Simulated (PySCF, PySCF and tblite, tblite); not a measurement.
**C5H10O2S: conformers and averaged spectra**

Aim: find the conformers of C5H10O2S (`CC(=O)O[C@H](C)CS`), weigh them, and average their properties.

Computed with tblite 0.8.0 (tight binding) and PySCF 2.14.0 (DFT, with response routines of our own); each step states its level. Atoms count from 0 throughout.

## 1. The starting structure

18 atoms, charge 0, multiplicity 1; geometry from: MMFF94s geometry.

Bonds of the start (Å): C0–C1 1.50, C0–H10 1.11, C0–H8 1.11, C0–H9 1.11, C1–O2 1.20, C1–O3 1.34, C4–C5 1.52, C4–C6 1.53, C4–H11 1.10, C5–H12 1.09, C5–H13 1.09, C5–H14 1.09, C6–H15 1.09, C6–H16 1.09, C6–S7 1.82, O3–C4 1.43, S7–H17 1.33.

## 2. GFN2-xTB relaxation, conformer 1

The job: settings as JSON, then the geometry in Å.

```
{"job": {"xc": "GFN2-xTB", "basis": "xTB", "kind": "relax"}, "charge": 0, "multiplicity": 1}
C      2.960300    -0.193600     0.198400
C      1.567900     0.280200     0.515500
O      1.293800     1.234000     1.194600
O      0.654300    -0.504000    -0.068900
C     -0.725900    -0.183200     0.150300
C     -1.534100    -1.453100    -0.056700
C     -1.136800     0.930900    -0.812500
S     -2.817400     1.538800    -0.470700
H      3.015400    -1.297800     0.327900
H      3.181100     0.048200    -0.867400
H      3.679900     0.324400     0.860800
H     -0.828800     0.182000     1.181900
H     -1.250900    -2.202500     0.676900
H     -2.592600    -1.232200     0.048100
H     -1.348100    -1.848600    -1.051900
H     -1.154000     0.562900    -1.838200
H     -0.448100     1.772600    -0.738600
H     -2.535100     2.081100     0.711400
```

On the command line:

```sh
OMP_NUM_THREADS=1 python ens_run.py task.json out
```

One launch serves the whole session.

What it wrote:

```text
step      E/eV     max force
  0    -740.06979    0.843
  1    -740.09225    0.408
  2    -740.10007    0.257
  3    -740.10097    0.127
  4    -740.10134    0.126
  5    -740.10145    0.061
  6    -740.10150    0.026
  7    -740.10153    0.014
  8    -740.10154    0.014
  9    -740.10155    0.009
 10    -740.10156    0.004
 11    -740.10156    0.004
```

Wall time 0.25 s (1 thread of AMD EPYC, shared host).

Gain 0.032 eV; displacement 0.01 Å root mean square.

**GFN2-xTB relaxation, conformer 2**

The job: settings as JSON, then the geometry in Å.

```
{"job": {"xc": "GFN2-xTB", "basis": "xTB", "kind": "relax"}, "charge": 0, "multiplicity": 1}
C      2.693400     0.821900     0.280900
C      1.600500    -0.201500     0.399600
O      1.808800    -1.382100     0.697800
O      0.391600     0.367700     0.155900
C     -0.750800    -0.523900     0.240400
C     -0.918100    -1.260400    -1.096900
C     -1.981100     0.311100     0.622500
S     -2.426800     1.613100    -0.566500
H      3.660500     0.355600     0.475100
H      2.685200     1.231800    -0.727600
H      2.524600     1.617000     1.014400
H     -0.601300    -1.260600     1.035700
H     -1.836400    -1.853400    -1.096800
H     -0.917100    -0.570600    -1.946900
H     -0.071500    -1.927700    -1.259800
H     -1.790800     0.814800     1.590500
H     -2.849200    -0.341400     0.763800
H     -1.230100     2.194900    -0.593900
```

What it wrote:

```text
step      E/eV     max force
  0    -739.93627    2.728
  1    -739.98559    2.871
  2    -740.03431    0.311
  3    -740.04129    0.218
  4    -740.05019    0.200
  5    -740.05383    0.199
  6    -740.05786    0.107
  7    -740.05911    0.089
  8    -740.06025    0.084
  9    -740.06127    0.083
 10    -740.06230    0.089
 11    -740.06310    0.059
 12    -740.06375    0.063
 13    -740.06429    0.060
 14    -740.06471    0.046
 15    -740.06505    0.037
 16    -740.06505    0.037
 17    -740.06520    0.035
 18    -740.06555    0.048
 19    -740.06564    0.058
 20    -740.06586    0.046
 21    -740.06619    0.041
 22    -740.06635    0.041
 23    -740.06655    0.031
 24    -740.06674    0.032
 25    -740.06694    0.031
 26    -740.06713    0.037
 27    -740.06733    0.036
 28    -740.06753    0.033
 29    -740.06773    0.039
 30    -740.06793    0.033
 31    -740.06815    0.034
 32    -740.06839    0.039
 33    -740.06860    0.035
 34    -740.06874    0.027
 35    -740.06884    0.027
 36    -740.06894    0.024
 37    -740.06906    0.032
 38    -740.06919    0.035
 39    -740.06932    0.029
 40    -740.06944    0.037
 41    -740.06958    0.037
 42    -740.06974    0.034
 43    -740.06990    0.029
 44    -740.07004    0.025
 45    -740.07014    0.022
 46    -740.07021    0.016
 47    -740.07027    0.015
 48    -740.07031    0.013
 49    -740.07034    0.013
 50    -740.07036    0.010
 51    -740.07037    0.008
 52    -740.07039    0.009
 53    -740.07040    0.011
 54    -740.07042    0.012
 55    -740.07045    0.012
 56    -740.07047    0.012
 57    -740.07049    0.010
 58    -740.07050    0.010
 59    -740.07051    0.008
 60    -740.07053    0.008
 61    -740.07054    0.009
 62    -740.07055    0.010
 63    -740.07056    0.008
 64    -740.07057    0.006
 65    -740.07057    0.006
 66    -740.07058    0.007
 67    -740.07059    0.007
 68    -740.07059    0.005
 69    -740.07060    0.005
 70    -740.07060    0.005
 71    -740.07061    0.008
 72    -740.07062    0.006
 73    -740.07062    0.004
 74    -740.07062    0.004
```

Wall time 1.5 s (1 thread of AMD EPYC, shared host).

Gain 0.134 eV; displacement 0.08 Å root mean square.

## 3. GFN2-xTB relaxation, conformer 3

The job: settings as JSON, then the geometry in Å.

```
{"job": {"xc": "GFN2-xTB", "basis": "xTB", "kind": "relax"}, "charge": 0, "multiplicity": 1}
C      2.708400     0.716600     0.171000
C      1.451000     0.101600     0.724600
O      1.268000    -0.196900     1.874000
O      0.542600    -0.071900    -0.244600
C     -0.713900    -0.657400     0.124700
C     -1.267800    -1.380700    -1.092000
C     -1.652400     0.424900     0.654700
S     -2.059400     1.687100    -0.598800
H      3.494400     0.693100     0.949800
H      3.026600     0.155200    -0.736500
H      2.493700     1.770000    -0.123500
H     -0.527100    -1.364400     0.945500
H     -0.545800    -2.108000    -1.452600
H     -2.187700    -1.892800    -0.824900
H     -1.475900    -0.668400    -1.886200
H     -1.203400     0.925300     1.513600
H     -2.603300    -0.014100     0.950700
H     -0.797600     1.932900    -0.945300
```

What it wrote:

```text
step      E/eV     max force
  0    -740.04462    0.843
  1    -740.06693    0.410
  2    -740.07473    0.259
  3    -740.07563    0.128
  4    -740.07600    0.131
  5    -740.07612    0.061
  6    -740.07616    0.027
  7    -740.07620    0.015
  8    -740.07622    0.015
  9    -740.07623    0.009
 10    -740.07623    0.005
 11    -740.07624    0.004
 12    -740.07624    0.005
 13    -740.07624    0.005
 14    -740.07624    0.004
 15    -740.07625    0.005
 16    -740.07625    0.006
 17    -740.07626    0.008
 18    -740.07626    0.008
 19    -740.07627    0.009
 20    -740.07628    0.009
 21    -740.07630    0.008
 22    -740.07631    0.008
 23    -740.07632    0.007
 24    -740.07633    0.010
 25    -740.07634    0.009
 26    -740.07635    0.009
 27    -740.07636    0.008
 28    -740.07637    0.009
 29    -740.07638    0.008
 30    -740.07639    0.008
 31    -740.07640    0.008
 32    -740.07641    0.006
 33    -740.07642    0.007
 34    -740.07642    0.006
 35    -740.07643    0.006
 36    -740.07644    0.007
 37    -740.07646    0.011
 38    -740.07648    0.013
 39    -740.07650    0.014
 40    -740.07653    0.017
 41    -740.07655    0.016
 42    -740.07658    0.016
 43    -740.07661    0.018
 44    -740.07665    0.013
 45    -740.07667    0.013
 46    -740.07669    0.010
 47    -740.07672    0.011
 48    -740.07674    0.014
 49    -740.07675    0.015
 50    -740.07678    0.013
 51    -740.07680    0.012
 52    -740.07685    0.013
 53    -740.07690    0.020
 54    -740.07696    0.020
 55    -740.07700    0.017
 56    -740.07704    0.022
 57    -740.07709    0.023
 58    -740.07715    0.023
 59    -740.07721    0.019
 60    -740.07726    0.017
 61    -740.07732    0.023
 62    -740.07739    0.023
 63    -740.07749    0.020
 64    -740.07755    0.025
 65    -740.07759    0.025
 66    -740.07766    0.023
 67    -740.07776    0.028
 68    -740.07787    0.032
 69    -740.07797    0.032
 70    -740.07805    0.025
 71    -740.07810    0.023
 72    -740.07813    0.031
 73    -740.07815    0.017
 74    -740.07817    0.015
 75    -740.07820    0.012
 76    -740.07822    0.014
 77    -740.07825    0.018
 78    -740.07828    0.018
 79    -740.07831    0.013
 80    -740.07834    0.015
 81    -740.07839    0.020
 82    -740.07844    0.018
 83    -740.07848    0.020
 84    -740.07850    0.026
 85    -740.07857    0.017
 86    -740.07861    0.022
 87    -740.07866    0.013
 88    -740.07870    0.011
 89    -740.07872    0.010
 90    -740.07874    0.012
 91    -740.07876    0.009
 92    -740.07879    0.012
 93    -740.07883    0.018
 94    -740.07889    0.021
 95    -740.07894    0.017
 96    -740.07900    0.016
 97    -740.07905    0.020
 98    -740.07908    0.015
 99    -740.07911    0.010
100    -740.07913    0.008
101    -740.07914    0.008
102    -740.07915    0.008
103    -740.07916    0.007
104    -740.07916    0.007
105    -740.07917    0.008
106    -740.07918    0.006
107    -740.07919    0.005
108    -740.07919    0.005
109    -740.07920    0.005
110    -740.07920    0.005
111    -740.07920    0.004
```

Wall time 2.3 s (1 thread of AMD EPYC, shared host).

The energy fell by 0.035 eV, and the atoms moved 0.22 Å (root mean square).

GFN2-xTB relaxation, conformer 4:

The job: settings as JSON, then the geometry in Å.

```
{"job": {"xc": "GFN2-xTB", "basis": "xTB", "kind": "relax"}, "charge": 0, "multiplicity": 1}
C      2.428600     1.219100    -0.763700
C      1.568200     0.178500    -0.096600
O      1.963500    -0.695500     0.625300
O      0.278500     0.365100    -0.408300
C     -0.678200    -0.534200     0.172200
C     -0.723300    -1.837500    -0.619000
C     -2.024200     0.175100     0.147600
S     -2.051400     1.645400     1.227000
H      3.492200     0.949600    -0.626900
H      2.167900     1.278800    -1.843900
H      2.222400     2.208200    -0.295100
H     -0.370800    -0.738300     1.206100
H      0.253600    -2.313300    -0.590800
H     -1.454100    -2.511700    -0.182000
H     -0.992900    -1.637500    -1.653700
H     -2.803300    -0.482400     0.528400
H     -2.270200     0.489000    -0.866600
H     -1.053900     2.272500     0.609600
```

What it wrote:

```text
step      E/eV     max force
  0    -740.04018    0.818
  1    -740.06101    0.396
  2    -740.06828    0.249
  3    -740.06912    0.122
  4    -740.06944    0.133
  5    -740.06958    0.049
  6    -740.06961    0.024
  7    -740.06965    0.015
  8    -740.06966    0.014
  9    -740.06967    0.009
 10    -740.06968    0.006
 11    -740.06968    0.005
 12    -740.06968    0.005
 13    -740.06969    0.005
 14    -740.06969    0.004
```

It took 0.32 s on 1 thread of AMD EPYC, shared host.

Relaxing gained 0.030 eV and moved the atoms by 0.01 Å on average (rms).

## 4. GFN2-xTB relaxation, conformer 5

The job: settings as JSON, then the geometry in Å.

```
{"job": {"xc": "GFN2-xTB", "basis": "xTB", "kind": "relax"}, "charge": 0, "multiplicity": 1}
C     -2.905100     0.409900    -0.078300
C     -1.528400    -0.169100     0.122500
O     -1.297700    -1.233900     0.629200
O     -0.602100     0.673600    -0.349900
C      0.788100     0.313700    -0.315800
C      1.091200    -0.881600    -1.210100
C      1.253700     0.085100     1.122300
S      3.068000     0.105800     1.253100
H     -2.905100     1.484400     0.210300
H     -3.163300     0.334800    -1.160100
H     -3.632100    -0.167700     0.523200
H      1.277300     1.211000    -0.716900
H      2.161100    -1.071600    -1.202200
H      0.572500    -1.763900    -0.844500
H      0.773500    -0.677300    -2.229600
H      0.943400    -0.896300     1.477900
H      0.849900     0.853000     1.783600
H      3.229400     1.385000     0.915100
```

What it wrote:

```text
step      E/eV     max force
  0    -740.02450    0.832
  1    -740.04637    0.404
  2    -740.05397    0.254
  3    -740.05484    0.126
  4    -740.05519    0.125
  5    -740.05531    0.060
  6    -740.05536    0.027
  7    -740.05539    0.015
  8    -740.05541    0.015
  9    -740.05542    0.010
 10    -740.05542    0.004
 11    -740.05542    0.004
 12    -740.05543    0.004
 13    -740.05543    0.003
```

It took 0.28 s on 1 thread of AMD EPYC, shared host.

The energy fell by 0.031 eV, and the atoms moved 0.01 Å (root mean square).

**GFN2-xTB relaxation, conformer 6**

The job: settings as JSON, then the geometry in Å.

```
{"job": {"xc": "GFN2-xTB", "basis": "xTB", "kind": "relax"}, "charge": 0, "multiplicity": 1}
C      2.809300    -0.468500     0.026700
C      1.400400    -0.517300     0.559700
O      1.131000    -0.860000     1.714100
O      0.519000    -0.144300    -0.404200
C     -0.872300    -0.115300    -0.008400
C     -1.638200    -0.915100    -1.071000
C     -1.362600     1.342700     0.000500
S     -0.569600     2.343100     1.315500
H      3.039000     0.550500    -0.289100
H      3.501800    -0.756600     0.816200
H      2.899300    -1.164500    -0.809600
H     -1.053200    -0.589800     0.959200
H     -2.711800    -0.928900    -0.846700
H     -1.473800    -0.497800    -2.072200
H     -1.271800    -1.938400    -1.095700
H     -2.447700     1.372200     0.182300
H     -1.146600     1.835800    -0.946300
H     -0.760900     1.458600     2.313700
```

What it wrote:

```text
step      E/eV     max force
  0    -739.92241    2.577
  1    -739.99243    2.425
  2    -740.03353    0.407
  3    -740.04032    0.231
  4    -740.04561    0.178
  5    -740.04895    0.181
  6    -740.05195    0.119
  7    -740.05308    0.072
  8    -740.05389    0.073
  9    -740.05458    0.079
 10    -740.05527    0.072
 11    -740.05581    0.048
 12    -740.05618    0.037
 13    -740.05618    0.037
 14    -740.05630    0.030
 15    -740.05648    0.056
 16    -740.05654    0.042
 17    -740.05661    0.033
 18    -740.05674    0.023
 19    -740.05681    0.026
 20    -740.05696    0.029
 21    -740.05707    0.028
 22    -740.05721    0.030
 23    -740.05738    0.033
 24    -740.05763    0.037
 25    -740.05790    0.042
 26    -740.05813    0.031
 27    -740.05832    0.028
 28    -740.05850    0.030
 29    -740.05869    0.035
 30    -740.05887    0.037
 31    -740.05904    0.031
 32    -740.05921    0.033
 33    -740.05941    0.038
 34    -740.05962    0.035
 35    -740.05982    0.029
 36    -740.06000    0.026
 37    -740.06015    0.028
 38    -740.06029    0.025
 39    -740.06045    0.031
 40    -740.06064    0.034
 41    -740.06086    0.034
 42    -740.06107    0.031
 43    -740.06125    0.030
 44    -740.06142    0.040
 45    -740.06158    0.037
 46    -740.06174    0.026
 47    -740.06188    0.026
 48    -740.06200    0.027
 49    -740.06211    0.029
 50    -740.06219    0.025
 51    -740.06225    0.017
 52    -740.06230    0.019
 53    -740.06235    0.016
 54    -740.06240    0.019
 55    -740.06245    0.018
 56    -740.06251    0.021
 57    -740.06258    0.025
 58    -740.06268    0.032
 59    -740.06283    0.034
 60    -740.06299    0.028
 61    -740.06315    0.032
 62    -740.06327    0.036
 63    -740.06338    0.030
 64    -740.06348    0.025
 65    -740.06355    0.021
 66    -740.06362    0.018
 67    -740.06368    0.021
 68    -740.06373    0.017
 69    -740.06378    0.014
 70    -740.06382    0.016
 71    -740.06385    0.015
 72    -740.06388    0.012
 73    -740.06390    0.010
 74    -740.06392    0.012
 75    -740.06394    0.011
 76    -740.06396    0.013
 77    -740.06398    0.011
 78    -740.06400    0.012
 79    -740.06401    0.016
 80    -740.06403    0.013
 81    -740.06405    0.016
 82    -740.06409    0.017
 83    -740.06412    0.011
 84    -740.06414    0.011
 85    -740.06416    0.011
 86    -740.06418    0.010
 87    -740.06420    0.011
 88    -740.06422    0.009
 89    -740.06424    0.010
 90    -740.06425    0.010
 91    -740.06427    0.011
 92    -740.06429    0.012
 93    -740.06431    0.011
 94    -740.06433    0.016
 95    -740.06436    0.018
 96    -740.06439    0.014
 97    -740.06443    0.017
 98    -740.06445    0.014
 99    -740.06448    0.017
100    -740.06452    0.018
101    -740.06455    0.018
102    -740.06460    0.021
103    -740.06464    0.016
104    -740.06469    0.020
105    -740.06475    0.019
106    -740.06481    0.028
107    -740.06488    0.033
108    -740.06494    0.036
109    -740.06503    0.026
110    -740.06509    0.016
111    -740.06513    0.014
112    -740.06515    0.012
113    -740.06520    0.014
114    -740.06522    0.010
115    -740.06524    0.009
116    -740.06525    0.009
117    -740.06527    0.010
118    -740.06530    0.012
119    -740.06533    0.014
120    -740.06537    0.016
121    -740.06542    0.019
122    -740.06549    0.022
123    -740.06558    0.025
124    -740.06564    0.039
125    -740.06567    0.054
126    -740.06581    0.019
127    -740.06589    0.018
128    -740.06611    0.025
129    -740.06618    0.024
130    -740.06633    0.027
131    -740.06641    0.021
132    -740.06648    0.013
133    -740.06651    0.014
134    -740.06654    0.012
135    -740.06656    0.008
136    -740.06657    0.009
137    -740.06657    0.009
138    -740.06658    0.007
139    -740.06659    0.006
140    -740.06659    0.004
```

Wall time 4 s (1 thread of AMD EPYC, shared host).

Gain 0.144 eV; displacement 0.21 Å root mean square.

## 5. GFN2-xTB relaxation, conformer 7

The job: settings as JSON, then the geometry in Å.

```
{"job": {"xc": "GFN2-xTB", "basis": "xTB", "kind": "relax"}, "charge": 0, "multiplicity": 1}
C      2.886800     0.548700     0.687400
C      1.738100    -0.351800     0.317400
O      1.831300    -1.510400     0.015600
O      0.579900     0.320500     0.361200
C     -0.613900    -0.395900     0.011100
C     -0.791600    -0.402400    -1.502400
C     -1.747300     0.310700     0.748000
S     -3.317400    -0.608200     0.682700
H      3.783400    -0.069700     0.883400
H      3.081200     1.238300    -0.166900
H      2.613400     1.157100     1.577900
H     -0.515100    -1.428100     0.372200
H     -1.672700    -0.977700    -1.772600
H     -0.891000     0.615300    -1.875100
H      0.075800    -0.866200    -1.965500
H     -1.906200     1.311500     0.348900
H     -1.503600     0.385300     1.807600
H     -3.617100    -0.319600    -0.581800
```

What it wrote:

```text
step      E/eV     max force
  0    -740.01164    0.833
  1    -740.03380    0.407
  2    -740.04154    0.256
  3    -740.04242    0.127
  4    -740.04278    0.127
  5    -740.04289    0.064
  6    -740.04294    0.027
  7    -740.04297    0.015
  8    -740.04299    0.015
  9    -740.04300    0.009
 10    -740.04300    0.004
 11    -740.04300    0.004
 12    -740.04301    0.005
 13    -740.04301    0.005
 14    -740.04301    0.004
```

Wall time 0.68 s (1 thread of AMD EPYC, shared host).

Gain 0.031 eV; displacement 0.01 Å root mean square.

**GFN2-xTB relaxation, conformer 8**

The job: settings as JSON, then the geometry in Å.

```
{"job": {"xc": "GFN2-xTB", "basis": "xTB", "kind": "relax"}, "charge": 0, "multiplicity": 1}
C      2.637000     0.608100    -0.232000
C      1.300000    -0.083300    -0.309800
O      1.069200    -1.057200    -0.975600
O      0.412700     0.544000     0.471200
C     -0.927500     0.042800     0.603000
C     -0.951400    -1.366400     1.187700
C     -1.682500     0.106500    -0.721500
S     -1.962900     1.823800    -1.272500
H      3.269800     0.269400    -1.075100
H      2.494400     1.712000    -0.249900
H      3.117400     0.329600     0.735500
H     -1.380200     0.747700     1.310900
H     -1.973000    -1.639900     1.435400
H     -0.553500    -2.081000     0.472300
H     -0.349100    -1.398300     2.092800
H     -2.676600    -0.319600    -0.599200
H     -1.149300    -0.433600    -1.502500
H     -0.678100     2.167600    -1.328200
```

What it wrote:

```text
step      E/eV     max force
  0    -740.00930    0.846
  1    -740.03219    0.415
  2    -740.04022    0.263
  3    -740.04115    0.131
  4    -740.04152    0.126
  5    -740.04164    0.064
  6    -740.04169    0.027
  7    -740.04172    0.015
  8    -740.04174    0.016
  9    -740.04175    0.010
 10    -740.04176    0.004
 11    -740.04176    0.005
 12    -740.04176    0.006
 13    -740.04176    0.005
 14    -740.04177    0.003
```

It took 0.28 s on 1 thread of AMD EPYC, shared host.

Relaxing gained 0.032 eV and moved the atoms by 0.01 Å on average (rms).

(Continued in part 2 of 4.)
